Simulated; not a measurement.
# SVWN5(a = 0.4)/6-311G(d) (accuracy low, exact exchange 0.4, nuclear model gaussian) run of C3H7I (1-iodopropane)

Aim: the energy difference between two shapes of C3H7I (1-iodopropane) at SVWN5(a = 0.4)/6-311G* (accuracy low, exact exchange 0.4, nuclear model gaussian), from 2 runs. 

Program for the calculation: unnamed code.

3 further runs of the same task are left out: 1 for a known fault of the program, 1 that didn't finish, 1 set aside as unsound or not needed.

## (1) The molecule

C3H7I: 11 atoms, total charge 0, spin state singlet. As SMILES, `CCCI`. The coordinates come from a PBE0-D4/def2-TZVP relaxation. This is one conformer, not always the lowest.

Bond lengths: C1–C2 1.517 Å, C2–C3 1.510 Å, C3–I4 2.153 Å, C1–H5 1.092 Å, C1–H6 1.092 Å, C1–H7 1.094 Å, C2–H8 1.094 Å, C2–H9 1.098 Å, C3–H10 1.089 Å, C3–H11 1.087 Å. Some angles: C1–C2–C3 114.5°, C2–C3–I4 113.1°, C1–C2–H8 110.4°, C1–C2–H9 109.5°, C3–C2–H8 109.5°, C3–C2–H9 106.4°, C2–C1–H5 110.9°, C2–C1–H6 111.1°, C2–C1–H7 111.1°, C2–C3–H10 112.4°.

## (2) The energy at SVWN5(a = 0.4)/6-311G(d) (accuracy low, exact exchange 0.4, nuclear model gaussian)

job.yaml reads:

```yaml
crystal:
  periodic: [false, false, false]
  atoms:
    - {symbol: C, position_ang: [-0.125200, 1.299500, -0.133500]}
    - {symbol: C, position_ang: [0.263600, -0.096100, -0.582400]}
    - {symbol: C, position_ang: [0.133400, -1.155500, 0.486200]}
    - {symbol: I, position_ang: [-1.903200, -1.498100, 1.094200]}
    - {symbol: H, position_ang: [0.037200, 2.024800, -0.933000]}
    - {symbol: H, position_ang: [-1.178800, 1.342200, 0.150800]}
    - {symbol: H, position_ang: [0.467000, 1.614400, 0.730200]}
    - {symbol: H, position_ang: [-0.318100, -0.389200, -1.461100]}
    - {symbol: H, position_ang: [1.316300, -0.099900, -0.895100]}
    - {symbol: H, position_ang: [0.654300, -0.885400, 1.403800]}
    - {symbol: H, position_ang: [0.478900, -2.129600, 0.148100]}
basis:
  gaussian:
    orbitals: 6-311G_st_.json
    nuclear_model: gaussian
total_charge: 0
hamiltonian:
  xc: {name: SVWN5, exx: 0.4}
accuracy: low
output: {orbitals: {seedname: orbitals}}
```

The basis set 6-311G* is read from a file made from the Basis Set Exchange's data (not shown).

The run is started by

```
$ dft run job.yaml --threads 1 --pin off --max-ram 2610MiB --events-out events.jsonl --progress --plain --runs-dir runs
```

The program printed:

```text
Warning: RAYON_NUM_THREADS=1 ignored (pool sized by the plan → 1); use --threads N
Functional definition: unnamed
  parameter a_1 = 0.4
  exchange = (1 - a_1)*slater_x + a_1*exact_x
  correlation = vwn5_c
1435 factors; their error is unknown
mean field evaluation 1: about -191426.4252 eV, gradient 4.8e1 eV
mean field evaluation 2: about -191425.3651 eV, gradient 5.1e1 eV
mean field evaluation 4: about -191431.8930 eV, gradient 2.4e0 eV
mean field evaluation 8: about -191431.9060 eV, gradient 1.8e-2 eV
mean field evaluation 16: about -191432.1750 eV, gradient 8.6e-5 eV
mean field -191432.17502946 eV, -7035.0026749440 hartree, gradient 8.6e-5 eV, S^2 0.000000; 0 other end points of the search recorded, 0 dependent functions left out
reference -191432.17505468 eV, -7035.0026758710 hartree; 39, 39 occupied and 98, 98 virtual orbitals, 1435 factors
Total energy: -191432.17505468 eV, -7035.0026758710 hartree
```

Run time: 3.6 s. Hardware: 1 thread of AMD EPYC 7R43 (Zen 3), shared host; peak memory 0.4 GiB.

## (3) The distorted shape, same level

job.yaml reads:

```yaml
crystal:
  periodic: [false, false, false]
  atoms:
    - {symbol: C, position_ang: [-0.014691, 1.266723, -0.063153]}
    - {symbol: C, position_ang: [0.394628, 0.066621, -0.603537]}
    - {symbol: C, position_ang: [0.264708, -1.248821, 0.514060]}
    - {symbol: I, position_ang: [-1.951092, -1.520615, 1.279633]}
    - {symbol: H, position_ang: [-0.085464, 2.028651, -0.897582]}
    - {symbol: H, position_ang: [-1.059015, 1.151803, 0.142039]}
    - {symbol: H, position_ang: [0.531454, 1.629742, 0.661225]}
    - {symbol: H, position_ang: [-0.293520, -0.472657, -1.583706]}
    - {symbol: H, position_ang: [1.342126, 0.014794, -0.989580]}
    - {symbol: H, position_ang: [0.873488, -0.773941, 1.419867]}
    - {symbol: H, position_ang: [0.475429, -2.032288, 0.128411]}
basis:
  gaussian:
    orbitals: 6-311G_st_.json
    nuclear_model: gaussian
total_charge: 0
hamiltonian:
  xc: {name: SVWN5, exx: 0.4}
accuracy: low
output: {orbitals: {seedname: orbitals}}
```

The basis set 6-311G* is read from a file made from the Basis Set Exchange's data (not shown).

The run is started by

```
$ dft run job.yaml --threads 1 --pin off --max-ram 2610MiB --events-out events.jsonl --progress --plain --runs-dir runs
```

The program printed:

```text
Warning: RAYON_NUM_THREADS=1 ignored (pool sized by the plan → 1); use --threads N
[... 4 set-up lines as earlier in the session ...]
1435 factors; their error is unknown
mean field evaluation 1: about -191422.1348 eV, gradient 5.1e1 eV
mean field evaluation 2: about -191420.3612 eV, gradient 5.6e1 eV
mean field evaluation 4: about -191428.4767 eV, gradient 3.2e0 eV
mean field evaluation 8: about -191428.4970 eV, gradient 3.0e-2 eV
mean field evaluation 16: about -191428.7709 eV, gradient 3.3e-5 eV
mean field -191428.77085912 eV, -7034.8775739914 hartree, gradient 3.3e-5 eV, S^2 0.000000; 0 other end points of the search recorded, 0 dependent functions left out
reference -191428.77088530 eV, -7034.8775749537 hartree; 39, 39 occupied and 98, 98 virtual orbitals, 1435 factors
Total energy: -191428.77088530 eV, -7034.8775749537 hartree
```

Wall time 4.2 s (1 thread of AMD EPYC 7R43 (Zen 3), shared host); peak memory 0.39 GiB.

## (4) Results

Level: SVWN5(a = 0.4)/6-311G* (accuracy low, exact exchange 0.4, nuclear model gaussian).

```
                              quantity           value
             first shape: total energy  -7035.00268 Eh
              first shape: HOMO energy        -8.07 eV
              first shape: LUMO energy        -0.32 eV
            first shape: HOMO–LUMO gap         7.76 eV
         distorted shape: total energy  -7034.87757 Eh
          distorted shape: HOMO energy        -8.08 eV
          distorted shape: LUMO energy        -1.33 eV
        distorted shape: HOMO–LUMO gap         6.75 eV
energy change with the atoms displaced        3.404 eV
```

In words: With the atoms displaced the energy rises by 3.40 eV (328 kJ/mol). The first shape isn't relaxed at this level, so the change isn't measured from a minimum. The accuracy setting (first shape) is loose, so the last digits carry no meaning. Relativity is left out (first shape) although the molecule holds a heavy atom. The accuracy setting (distorted shape) is loose, so the last digits carry no meaning. Relativity is left out (distorted shape) although the molecule holds a heavy atom.
